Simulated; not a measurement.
# NaPd3: further runs on a relaxed guess, part 3 of 3

The task, for NaPd3: compute bands, density of states and charges, tighten the relaxation and compute its phonons.

DFT PBE, scalar-relativistic, plane waves, PAW.

**5. Force constants and dispersion**

The input, input.yaml:

```yaml
crystal:
  lattice:
    - [0.0, 3.2061576696, 3.2061576696]
    - [3.2061576696, 0.0, 3.2061576696]
    - [3.2061576696, 3.2061576696, 0.0]
  atoms:
    - { symbol: Na, position: [0.5, 0.5, 0.5] }
    - { symbol: Pd, position: [0.25, 0.25, 0.25] }
    - { symbol: Pd, position: [0.75, 0.75, 0.75] }
    - { symbol: Pd, position: [0.0, 0.0, 0.0] }
basis:
  ecutwfc: 420
kpoints:
  mp_grid: { grid: [12, 12, 12] }
hamiltonian:
  xc: pbe
scf:
  occupations: { method: fermi_dirac, width: 0.15 }
output:
  eigenvalues: true
phonons:
  method: dfpt
  eigenvectors: true
  qmesh: [2, 2, 2]
  temperatures: { t_max: 1000, t_step: 100 }
  qpath:
    path:
      - [[0.0, 0.0, 0.0], [0.5, 0.0, 0.5], [0.625, 0.25, 0.625]]
      - [[0.375, 0.375, 0.75], [0.0, 0.0, 0.0], [0.5, 0.5, 0.5], [0.5, 0.25, 0.75], [0.5, 0.0, 0.5]]
    npoints: 8
```

The run is started by

```sh
$ dft run input.yaml --threads 1 --pin off --max-ram 2560MiB --backend cpu --events-out ev --progress --plain --runs-dir out
```

Standard output:

```text
Warning: RAYON_NUM_THREADS=1 ignored (pool sized by the plan → 1); use --threads N
band count auto-derived: 39 (N_el = 63.0; filled up to band 32; 38 by the electrons, moments and atoms)
Engine: dft, aarch64-unknown-linux-gnu
Pseudopotentials: kind: paw
Pseudopotential: Na, paw, valence charge 9, recommended cutoff 420 eV (normal), Na.paw
Pseudopotential: Pd, paw, valence charge 18, recommended cutoff 420 eV (normal), Pd.paw
Functional definition: PBE
  parameter kappa = 0.804
  parameter beta = 0.06672455060314922
  exchange = pbe_x(kappa = kappa, mu = beta*pi^2/3)
  correlation = pbe_c(beta = beta)
Crystal: 4 atoms, lattice volume = 65.915 Å³
Basis set: ecut = 420 eV, 1243 PW (Γ), exchange–correlation on 64×64×64 points (8 copies of the dense FFT grid, shifted against one another)
Bands: 39, of which v1, the nominal top of the filled ones, is band 32 counted from 1 (31 counted from 0)
Symmetry: 48 space group operations
k-points: 72 of 1728
Non-local potential: Na, projectors of the file, l = 0: 3, l = 1: 2, l = 2: 1
Non-local potential: Pd, projectors of the file, l = 0: 2, l = 1: 2, l = 2: 2, l = 3: 1
PAW form: soft (Blöchl's): semilocal exchange-correlation on the pseudo side does not see the compensation charge
PAW one-centre angular grid: Na, 110 points (default); XC on 64 Gauss nodes
PAW one-centre angular grid: Pd, 590 points (default); XC on 64 Gauss nodes
Initial density: superposition of atomic densities (neutral atoms: chi_scale 0, normalization atom), corrected by the library's trained network
Initial wavefunctions: pseudopotential atomic-orbital guess
Functional: x = pbe(κ = 0.804, μ = 0.2195149727645171), c = pbe(β = 0.06672455060314922)
SCF iter   1: F=—  HF=-22404.919484 eV  |F-HF|=—  |Δ(HF+E_count)|=         —  Δρ=2.15e-3  dr2=2.09e-3  ethr=1.77e-3  ⟨swp⟩=5.5  Hψ=10645  notcnv=0  defer=5
preconditioner: auto → Kerker (q_TF=auto, 2.708 Å⁻¹)  [metal: Δε(μ)=0.013 eV  Ē_g=11.885 eV  σ=0.150 eV  W_gap=0.02  n_scr=14 (ndim 8)  ℏωp=27.8 eV  f_vac=0.000  D(μ)=4.01/eV (n_scr^D=50)]
SCF iter   2: F=—  HF=-22404.919696 eV  |F-HF|=—  |Δ(HF+E_count)|=   2.12e-4  Δρ=9.73e-4  dr2=3.44e-4  ethr=3.32e-6  ⟨swp⟩=1.7  Hψ=4620  notcnv=0  defer=5
SCF iter   3: F=—  HF=-22404.919867 eV  |F-HF|=—  |Δ(HF+E_count)|=   1.70e-4  Δρ=2.74e-4  dr2=5.37e-5  ethr=5.46e-7  ⟨swp⟩=2.5  Hψ=3971  notcnv=0  defer=5
SCF iter   4: F=—  HF=-22404.919865 eV  |F-HF|=—  |Δ(HF+E_count)|=   1.28e-6  Δρ=8.28e-5  dr2=9.19e-6  ethr=8.52e-8  ⟨swp⟩=2.5  Hψ=3794  notcnv=0  defer=5
SCF iter   5: F=—  HF=-22404.919863 eV  |F-HF|=—  |Δ(HF+E_count)|=   2.25e-6  Δρ=3.38e-5  dr2=1.29e-6  ethr=1.46e-8  ⟨swp⟩=2.2  Hψ=3509  notcnv=0  defer=5
SCF iter   6: F=—  HF=-22404.919862 eV  |F-HF|=—  |Δ(HF+E_count)|=   7.67e-7  Δρ=1.21e-5  dr2=1.45e-7  ethr=2.04e-9  ⟨swp⟩=2.2  Hψ=4117  notcnv=0  defer=5
SCF iter   7: F=—  HF=-22404.919862 eV  |F-HF|=—  |Δ(HF+E_count)|=   2.91e-8  Δρ=2.49e-6  dr2=3.63e-9  ethr=2.30e-10  ⟨swp⟩=2.1  Hψ=4529  notcnv=0  defer=5
SCF iter   8: F=—  HF=-22404.919862 eV  |F-HF|=—  |Δ(HF+E_count)|=  5.82e-11  Δρ=8.99e-7  dr2=3.96e-10  ethr=5.75e-12  ⟨swp⟩=2.1  Hψ=4094  notcnv=0  defer=5
SCF iter   9: F=—  HF=-22404.919862 eV  |F-HF|=—  |Δ(HF+E_count)|=  1.02e-10  Δρ=2.53e-7  dr2=4.63e-11  ethr=1.00e-12  ⟨swp⟩=2.0  Hψ=3679  notcnv=0  defer=5
SCF iter  10: F=-22404.919862 eV  HF=-22404.919862 eV  |F-HF|=0.00e0  |Δ(HF+E_count)|=  7.28e-12  Δρ=3.82e-8  dr2=6.28e-13  ethr=1.00e-12  ⟨swp⟩=6.7  Hψ=11725  notcnv=0
SCF 1 converged in 10 iterations: F = -22404.919862 eV  dr2 = 6.28e-13
phonons: the bands overlap, so this run is a metal and interpolates without the dipole-dipole term. If the crystal is really an insulator or semiconductor, its LO-TO splitting is missing
NSCF: frozen V_eff on 72 k-points
NSCF: frozen V_eff on 163 k-points
DFPT response loops at q = (0, 0, 0) (fractional): preconditioner auto → Kerker (q_TF=auto, 2.708 Å⁻¹) (partly filled bands, converged f_vac=0.000); β = 1.00, the filter's whole step (`scf.mixing.beta` (0.50) is not read by the response loops under this deck's `scf.mixing.preconditioner`; to damp them name `kerker` or `kerker_dos`, under which they read `scf.mixing.beta`, and type it under 1.00, their step now; both keys bind the ground state too); Broyden in place of MSR1
NSCF: frozen V_eff on 952 k-points
DFPT response loops at q = (0, 0, -0.5) (fractional): mixed as the last ones told, above
phonons.qmesh, q = [0.0000, 0.0000, -0.5000]: its response loops start from zero, take more passes and end by a threshold: the memory limit or budget leaves too little room for the subspace of the ground state's own states beside the solves, or none could be made (phonons.method)
```

Wall time 8.6 min (1 thread of Arm Neoverse V2, shared host).

The run hit its time limit, so its numbers aren't used.

**6. Phonons at the zone centre**

Changes to input.yaml since step 5:

```diff
@@ -23,8 +23 @@
   eigenvectors: true
-  qmesh: [2, 2, 2]
-  temperatures: { t_max: 1000, t_step: 100 }
-  qpath:
-    path:
-      - [[0.0, 0.0, 0.0], [0.5, 0.0, 0.5], [0.625, 0.25, 0.625]]
-      - [[0.375, 0.375, 0.75], [0.0, 0.0, 0.0], [0.5, 0.5, 0.5], [0.5, 0.25, 0.75], [0.5, 0.0, 0.5]]
-    npoints: 8
```

The run is started by

```sh
$ dft run input.yaml --threads 1 --pin off --max-ram 2560MiB --backend cpu --events-out ev --progress --plain --runs-dir out
```

Standard output:

```text
Warning: RAYON_NUM_THREADS=1 ignored (pool sized by the plan → 1); use --threads N
band count auto-derived: 39 (N_el = 63.0; filled up to band 32; 38 by the electrons, moments and atoms)
zone centre: on kpoints.mp_grid the ground state, and the responses unless they are solved on pairs of k-points, stand on 163 of the mesh's 1728 k-points, reduced under 8 symmetry operations, with k and −k counted as one. Each operation leaves every solved displacement unchanged or reverses it
Engine: dft, aarch64-unknown-linux-gnu
Pseudopotentials: kind: paw
Pseudopotential: Na, paw, valence charge 9, recommended cutoff 420 eV (normal), Na.paw
Pseudopotential: Pd, paw, valence charge 18, recommended cutoff 420 eV (normal), Pd.paw
Functional definition: PBE
  parameter kappa = 0.804
  parameter beta = 0.06672455060314922
  exchange = pbe_x(kappa = kappa, mu = beta*pi^2/3)
  correlation = pbe_c(beta = beta)
Crystal: 4 atoms, lattice volume = 65.915 Å³
Basis set: ecut = 420 eV, 1243 PW (Γ), exchange–correlation on 64×64×64 points (8 copies of the dense FFT grid, shifted against one another)
Bands: 39, of which v1, the nominal top of the filled ones, is band 32 counted from 1 (31 counted from 0)
Symmetry: 48 space group operations
k-points: 163 of 1728 (irreducible under 8 space group operations, time reversal used)
Non-local potential: Na, projectors of the file, l = 0: 3, l = 1: 2, l = 2: 1
Non-local potential: Pd, projectors of the file, l = 0: 2, l = 1: 2, l = 2: 2, l = 3: 1
PAW form: soft (Blöchl's): semilocal exchange-correlation on the pseudo side does not see the compensation charge
PAW one-centre angular grid: Na, 110 points (default); XC on 64 Gauss nodes
PAW one-centre angular grid: Pd, 590 points (default); XC on 64 Gauss nodes
Initial density: superposition of atomic densities (neutral atoms: chi_scale 0, normalization atom), corrected by the library's trained network
Initial wavefunctions: pseudopotential atomic-orbital guess
Functional: x = pbe(κ = 0.804, μ = 0.2195149727645171), c = pbe(β = 0.06672455060314922)
SCF iter   1: F=—  HF=-22404.919476 eV  |F-HF|=—  |Δ(HF+E_count)|=         —  Δρ=2.14e-3  dr2=2.09e-3  ethr=1.77e-3  ⟨swp⟩=5.4  Hψ=24135  notcnv=0  defer=8
preconditioner: auto → Kerker (q_TF=auto, 2.708 Å⁻¹)  [metal: Δε(μ)=0.013 eV  Ē_g=11.885 eV  σ=0.150 eV  W_gap=0.02  n_scr=14 (ndim 8)  ℏωp=27.8 eV  f_vac=0.000  D(μ)=4.01/eV (n_scr^D=50)]
SCF iter   2: F=—  HF=-22404.919697 eV  |F-HF|=—  |Δ(HF+E_count)|=   2.21e-4  Δρ=9.73e-4  dr2=3.45e-4  ethr=3.31e-6  ⟨swp⟩=1.7  Hψ=10595  notcnv=0  defer=8
SCF iter   3: F=—  HF=-22404.919865 eV  |F-HF|=—  |Δ(HF+E_count)|=   1.68e-4  Δρ=2.73e-4  dr2=5.35e-5  ethr=5.47e-7  ⟨swp⟩=2.5  Hψ=8951  notcnv=0  defer=8
SCF iter   4: F=—  HF=-22404.919864 eV  |F-HF|=—  |Δ(HF+E_count)|=   3.52e-7  Δρ=8.27e-5  dr2=9.17e-6  ethr=8.50e-8  ⟨swp⟩=2.5  Hψ=8702  notcnv=0  defer=8
SCF iter   5: F=—  HF=-22404.919862 eV  |F-HF|=—  |Δ(HF+E_count)|=   2.89e-6  Δρ=3.37e-5  dr2=1.28e-6  ethr=1.46e-8  ⟨swp⟩=2.2  Hψ=7918  notcnv=0  defer=8
SCF iter   6: F=—  HF=-22404.919862 eV  |F-HF|=—  |Δ(HF+E_count)|=   7.19e-7  Δρ=1.20e-5  dr2=1.44e-7  ethr=2.03e-9  ⟨swp⟩=2.4  Hψ=9837  notcnv=0  defer=8
SCF iter   7: F=—  HF=-22404.919862 eV  |F-HF|=—  |Δ(HF+E_count)|=   2.88e-8  Δρ=2.45e-6  dr2=3.43e-9  ethr=2.29e-10  ⟨swp⟩=2.1  Hψ=10257  notcnv=0  defer=8
SCF iter   8: F=—  HF=-22404.919862 eV  |F-HF|=—  |Δ(HF+E_count)|=  6.18e-11  Δρ=8.94e-7  dr2=3.83e-10  ethr=5.45e-12  ⟨swp⟩=2.1  Hψ=9472  notcnv=0  defer=8
SCF iter   9: F=—  HF=-22404.919862 eV  |F-HF|=—  |Δ(HF+E_count)|=  9.82e-11  Δρ=2.54e-7  dr2=4.71e-11  ethr=1.00e-12  ⟨swp⟩=2.0  Hψ=8345  notcnv=0  defer=8
SCF iter  10: F=-22404.919862 eV  HF=-22404.919862 eV  |F-HF|=0.00e0  |Δ(HF+E_count)|=  7.28e-12  Δρ=3.57e-8  dr2=5.02e-13  ethr=1.00e-12  ⟨swp⟩=6.6  Hψ=26392  notcnv=0
SCF 1 converged in 10 iterations: F = -22404.919862 eV  dr2 = 5.02e-13
DFPT response loops at Γ: preconditioner auto → Kerker (q_TF=auto, 2.708 Å⁻¹) (partly filled bands, converged f_vac=0.000); β = 1.00, the filter's whole step (`scf.mixing.beta` (0.50) is not read by the response loops under this deck's `scf.mixing.preconditioner`; to damp them name `kerker` or `kerker_dos`, under which they read `scf.mixing.beta`, and type it under 1.00, their step now; both keys bind the ground state too); Broyden in place of MSR1
SCF converged after 10 iterations
Free energy (F): -22404.919862 eV
Harris-Foulkes:  -22404.919862 eV  (|F-HF|=0.00e0)
Internal energy: -22404.605827 eV  (E = F + TS)
E sigma→0 (E₀):  -22404.762845 eV
Entropy (-TS):   -0.314035 eV (-78.509 meV/atom)
Fermi energy:    13.963969 eV
--- Per-component energies (eV) ---
  E_band       = -806.546791
  E_kinetic    = 1664.813868
  E_local      = -7311.070380  (includes V_loc(G=0)·N_el)
  E_nonlocal   = 769.759267
  E_hartree    = 2892.418793
  E_xc         = -543.886074
  E_vxc        = -683.231968  (∫ρ·V_xc dr)
  E_paw        = -11516.136875  (= ΣΔE_a)
  E_vpaw       = -1031.655678  (= ΣTr[D̂ρ^β])
  E_aug_tail   = 0.000568  (compensation charges beyond the density's cutoff)
  E_ewald      = -8360.504994
  E_smearing   = -0.314035  (= −TS)
  E_closure    = 0.000000  (closes the sum)
  Σ components = -22404.919862   (vs F -22404.919862, Δ=0.00e0)
--- Band table (eV; the first three rows and the last of 163) ---
  k-point 0: bands = ["-69.7006", "-69.4557", "-69.4519", "-36.6891", "-35.4504", "-35.4504", "-35.4504", "-35.2232", "-35.2232", "-35.2232", "-35.1692", "-35.1692", "-35.1692", "-8.6422", "-8.6422", "-8.6422", "8.3759", "10.3555", "10.3555", "11.2689", "11.2689", "11.2689", "11.3329", "11.3329", "11.3329", "13.3130", "13.3130", "13.3741", "13.3741", "13.3741", "13.5669", "13.5669", "21.0993", "21.0993", "21.0993", "22.3558", "23.0684", "23.0684", "23.0684"]
  k-point 1: bands = ["-69.7005", "-69.4557", "-69.4520", "-36.6892", "-35.4511", "-35.4511", "-35.4505", "-35.2222", "-35.2222", "-35.2209", "-35.1714", "-35.1695", "-35.1695", "-8.6426", "-8.6422", "-8.6422", "8.4642", "10.3881", "10.3881", "11.1087", "11.2075", "11.2075", "11.4085", "11.4085", "11.5110", "13.2760", "13.2760", "13.2902", "13.3172", "13.3172", "13.6079", "13.6079", "20.0913", "20.9718", "20.9718", "22.5385", "23.0885", "23.0885", "23.2753"]
  k-point 2: bands = ["-69.7002", "-69.4557", "-69.4523", "-36.6895", "-35.4528", "-35.4528", "-35.4503", "-35.2195", "-35.2195", "-35.2146", "-35.1778", "-35.1706", "-35.1706", "-8.6436", "-8.6422", "-8.6422", "8.7218", "10.4832", "10.4832", "10.9647", "11.1330", "11.1330", "11.5241", "11.5241", "11.7069", "13.0637", "13.0933", "13.0933", "13.2977", "13.2977", "13.6567", "13.6567", "18.5863", "20.6953", "20.6953", "22.4056", "22.9535", "22.9535", "23.3053"]
  k-point 162: bands = ["-69.6985", "-69.4549", "-69.4549", "-36.6915", "-35.4700", "-35.4501", "-35.4501", "-35.2283", "-35.1866", "-35.1865", "-35.1860", "-35.1860", "-35.1837", "-8.6452", "-8.6452", "-8.6425", "10.4499", "10.4499", "10.6856", "10.7921", "11.0928", "11.8635", "11.8635", "12.0261", "12.1262", "12.1262", "12.6497", "12.8814", "13.4493", "13.4493", "14.0327", "14.7125", "15.3192", "15.3192", "15.4143", "23.0089", "23.0089", "24.4565", "24.5719"]
--- Phonons (Γ-DFPT): 3 representative perturbations + reference, on 163 of 1728 k-points (Σ response iterations 10) ---
  k mesh reduced under 8 symmetry operations, with k and −k counted as one. Each operation leaves every solved displacement unchanged or reverses it
  ASR residual: 3.540e-4 → 0.000e0 eV/Å²; symmetrization residual: 6.864e-6 eV/Å²
  ASR residual per site (eV/Å²): 9.94e-6 3.54e-4 3.54e-4 3.14e-4
  Γ frequencies (cm⁻¹): 0.00 0.00 0.00 101.84 101.84 101.84 150.51 150.51 150.51 241.94 241.94 241.94
  non-analytic LO–TO correction: not included (Born effective charges unavailable; polar crystals: no LO–TO splitting at Γ)
```

It took 2.3 min on 1 thread of Arm Neoverse V2, shared host; peak memory 1.2 GiB.

The optical modes at Γ, the three translations left out (i: imaginary):

| cm⁻¹ | meV | modes |
| --- | --- | --- |
| 102 | 12.6 | 3 |
| 151 | 18.7 | 3 |
| 242 | 30.0 | 3 |

Displacements in the lowest optical mode (102 cm⁻¹), eigenvector over the root of the mass, scaled so that the longest move is 1. It is one member of a degenerate level, so its direction within the level is arbitrary.

| atom | x | y | z |
| --- | --- | --- | --- |
| Na1 | 0.00 | 0.00 | 0.00 |
| Pd2 | 0.03 | 0.07 | 1.00 |
| Pd3 | -0.03 | -0.07 | -1.00 |
| Pd4 | 0.00 | 0.00 | 0.00 |

Displacements in the highest mode (242 cm⁻¹), eigenvector over the root of the mass, scaled so that the longest move is 1. It is one member of a degenerate level, so its direction within the level is arbitrary.

| atom | x | y | z |
| --- | --- | --- | --- |
| Na1 | 1.00 | 0.00 | 0.00 |
| Pd2 | -0.09 | 0.00 | 0.00 |
| Pd3 | -0.09 | 0.00 | 0.00 |
| Pd4 | -0.03 | 0.00 | 0.00 |

**7. Outcome**

What follows sums up all 3 parts.

```
                 quantity                          value
                      gap                   none (metal)
states at the Fermi level           5.19 per eV per cell
            Bader charges  Na +0.76, Pd -0.28 to -0.21 e
       optical modes at Γ                102 to 242 cm⁻¹
```

**Reading.** It comes out metallic. Of the projected weight within 0.25 eV of the Fermi level, the largest part is Pd 4d (95 %). Bader charges reach 0.8 e, so charge transfer in this metal is strong. All optical modes at Γ are real, so no distortion that keeps the cell lowers the energy to second order; that says nothing of other wave vectors. In a metal such response values depend on mesh and smearing, which were not converged here.
